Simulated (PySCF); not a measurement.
**InSi2H7 (SMILES [SiH3][SiH2][InH2]): levels of theory compared**

We compute a comparison of 3 runs (HF/def2-SVP, TPSS/3-21G, PBE0/def2-SVP) of InSi2H7. Input form: a Python script.

The calculation is run with PySCF 2.14.0.

**1. The system as given**

InSi2H7: 10 atoms, total charge 0, spin state singlet. SMILES: `[SiH3][SiH2][InH2]`. Geometry: relaxed at PBE0-D4/def2-TZVP.

Bond lengths: Si1–Si2 2.339 Å, Si2–In3 2.571 Å, Si1–H4 1.488 Å, Si1–H5 1.489 Å, Si1–H6 1.489 Å, Si2–H7 1.491 Å, Si2–H8 1.492 Å, In3–H9 1.728 Å, In3–H10 1.728 Å. Some angles: Si1–Si2–In3 110.2°, Si1–Si2–H7 108.2°, Si1–Si2–H8 107.8°, In3–Si2–H7 111.9°, In3–Si2–H8 111.1°, Si2–Si1–H4 112.1°, Si2–Si1–H5 109.8°, Si2–Si1–H6 109.8°, Si2–In3–H9 121.0°, Si2–In3–H10 120.2°.

**2. Energy and forces at HF/def2-SVP (core potential) (run 1)**

Input file run.py:

```python
import pyscf.grad
from pyscf import gto, scf

system = gto.Mole()
system.atom = '''
Si  -1.450900   0.732300  -0.821600
Si   0.023100  -0.982700  -0.222400
In   1.884800  -0.062700   1.293100
H   -2.541100   0.248700  -1.711500
H   -0.707700   1.812100  -1.527500
H   -2.065700   1.320500   0.400500
H   -0.761300  -2.056900   0.451800
H    0.588700  -1.557900  -1.477300
H    1.761400  -0.160900   3.013900
H    3.268800   0.707500   0.601100
'''
system.basis = 'def2-svp'
system.max_memory = 1860
system.spin = 0
system.verbose = 4
system.ecp = {'In': 'def2-svp'}
system.build()

mf = scf.RHF(system)
mf.conv_tol = 1e-10
mf.kernel()
if not mf.converged:
    mf = mf.newton().run(mf.mo_coeff, mf.mo_occ)

etot = mf.e_tot
print('E(%s) = %.9f' % ('HF', etot))
grad = mf.Gradients().kernel()
dip = mf.dip_moment()
pop, q = mf.mulliken_pop()
```

On the command line:

```sh
OMP_NUM_THREADS=1 python run.py
```

The log of the run:

```text
PySCF version 2.14.0

[... 68 lines left out ...]
converged SCF energy = -770.929765991159
[... 12 lines left out ...]
Dipole moment(X, Y, Z, Debye):  0.26263, -0.21445,  0.13600
[... 108 lines left out ...]
charge of    9H =     -0.18129
```

It took 15 s on 1 thread of Intel Xeon at 2.70GHz, shared host; peak memory 0.2 GiB.

**3. Energy and forces at TPSS/3-21G (run 2)**

Input file run.py:

```python
import pyscf.grad
from pyscf import gto, dft

molecule = gto.M(
    atom='''
Si      -1.450900       0.732300      -0.821600
Si       0.023100      -0.982700      -0.222400
In       1.884800      -0.062700       1.293100
H       -2.541100       0.248700      -1.711500
H       -0.707700       1.812100      -1.527500
H       -2.065700       1.320500       0.400500
H       -0.761300      -2.056900       0.451800
H        0.588700      -1.557900      -1.477300
H        1.761400      -0.160900       3.013900
H        3.268800       0.707500       0.601100
''',
    basis='3-21g',
    verbose=4,
    max_memory=1860,
)

mf = dft.RKS(molecule)
mf.xc = 'tpss'
mf.grids.level = 5
mf.conv_tol = 1e-10
mf.kernel()
if not mf.converged:
    mf = mf.newton().run(mf.mo_coeff, mf.mo_occ)

e_tot = mf.e_tot
print('Final energy', e_tot)
grad = mf.Gradients().kernel()
mf.analyze()
```

On the command line:

```sh
OMP_NUM_THREADS=1 python run.py
```

The log of the run:

```text
PySCF version 2.14.0

[... 102 lines left out ...]
MO #1   energy= -979.7021041819    occ= 2
[... 9 lines left out ...]
MO #11  energy= -23.0997764274268  occ= 2
[... 9 lines left out ...]
MO #21  energy= -3.45340683511788  occ= 2
[... 9 lines left out ...]
MO #31  energy= -0.74357657346378  occ= 2
[... 9 lines left out ...]
MO #41  energy= -0.264323526196337 occ= 2
[... 9 lines left out ...]
MO #51  energy= 0.104761143760153  occ= 0
[... 9 lines left out ...]
MO #61  energy= 0.361801521304965  occ= 0
[... 9 lines left out ...]
MO #71  energy= 1.1495460932865    occ= 0
[... 84 lines left out ...]
Dipole moment(X, Y, Z, Debye):  0.35169, -0.03152,  0.23885
```

Run time: 57 s. Hardware: 1 thread of Intel Xeon at 2.70GHz, shared host; peak memory 0.71 GiB.

**4. Energy and gradient at PBE0/def2-SVP (core potential) (run 3)**

Input file calc.py:

```python
# [SiH3][SiH2][InH2]
from pyscf import gto, dft

mol = gto.M(
    atom=[
    ('Si', (-1.450900, 0.732300, -0.821600)),
    ('Si', (0.023100, -0.982700, -0.222400)),
    ('In', (1.884800, -0.062700, 1.293100)),
    ('H', (-2.541100, 0.248700, -1.711500)),
    ('H', (-0.707700, 1.812100, -1.527500)),
    ('H', (-2.065700, 1.320500, 0.400500)),
    ('H', (-0.761300, -2.056900, 0.451800)),
    ('H', (0.588700, -1.557900, -1.477300)),
    ('H', (1.761400, -0.160900, 3.013900)),
    ('H', (3.268800, 0.707500, 0.601100)),
],
    verbose=4,
    spin=0,
    basis='def2-svp',
    ecp={'In': 'def2-svp'},
    max_memory=1860,
    charge=0,
)

calc0 = dft.RKS(mol)
calc0.xc = 'pbe0'
calc0.grids.level = 5
calc0.conv_tol = 1e-10
calc0.kernel()
if not calc0.converged:
    calc0 = calc0.newton().run(calc0.mo_coeff, calc0.mo_occ)

e_tot = calc0.e_tot
print('Final energy', e_tot)
grad = calc0.nuc_grad_method().kernel()
dip = calc0.dip_moment()
pop, q = calc0.mulliken_pop()
```

On the command line:

```sh
OMP_NUM_THREADS=1 python calc.py
```

The log of the run:

```text
PySCF version 2.14.0

[... 81 lines left out ...]
converged SCF energy = -772.851910778499
Final energy -772.8519107784987
[... 12 lines left out ...]
Dipole moment(X, Y, Z, Debye):  0.22757, -0.15219,  0.12288
[... 108 lines left out ...]
charge of    9H =     -0.09918
```

Run time: 60 s. Hardware: 1 thread of Intel Xeon at 2.70GHz, shared host; peak memory 0.96 GiB.

**5. All runs side by side**

```csv
run,level,core potential,integration grid,energy (Eh),dipole moment (D),HOMO energy (eV),LUMO energy (eV),wall time
1,HF/def2-SVP (core potential),def2-svp,–,-770.929766,0.37,-9.52,0.38,15 s
2,TPSS/3-21G,–,5,-6297.027880,0.43,-6.44,-2.61,57 s
3,PBE0/def2-SVP (core potential),def2-svp,5,-772.851911,0.30,-7.28,-2.18,60 s
```

**6. Results**

| quantity | value |
| --- | --- |
| run 3: total energy | -772.85191 Eh |
| run 3: dipole moment | 0.30 D |
| run 3: HOMO energy | -7.28 eV |
| run 3: LUMO energy | -2.18 eV |
| run 3: HOMO–LUMO gap | 5.10 eV |
| run 3: largest force on an atom | 0.146 eV/Å |

In words: The dipole moment (its size) runs from 0.30 D (PBE0/def2-SVP) to 0.43 D (TPSS/3-21G). The two ends differ in method and basis and core potential. The HOMO–LUMO gap runs from 3.83 eV (TPSS/3-21G) to 9.90 eV (HF/def2-SVP). Totals of different functionals can't be ranked against each other. Some runs of one species differ in core potentials or relativity; totals across that change don't compare. In run 2 relativity is left out where basis or elements ask for it. All runs together took 2.2 min, the longest 60 s.
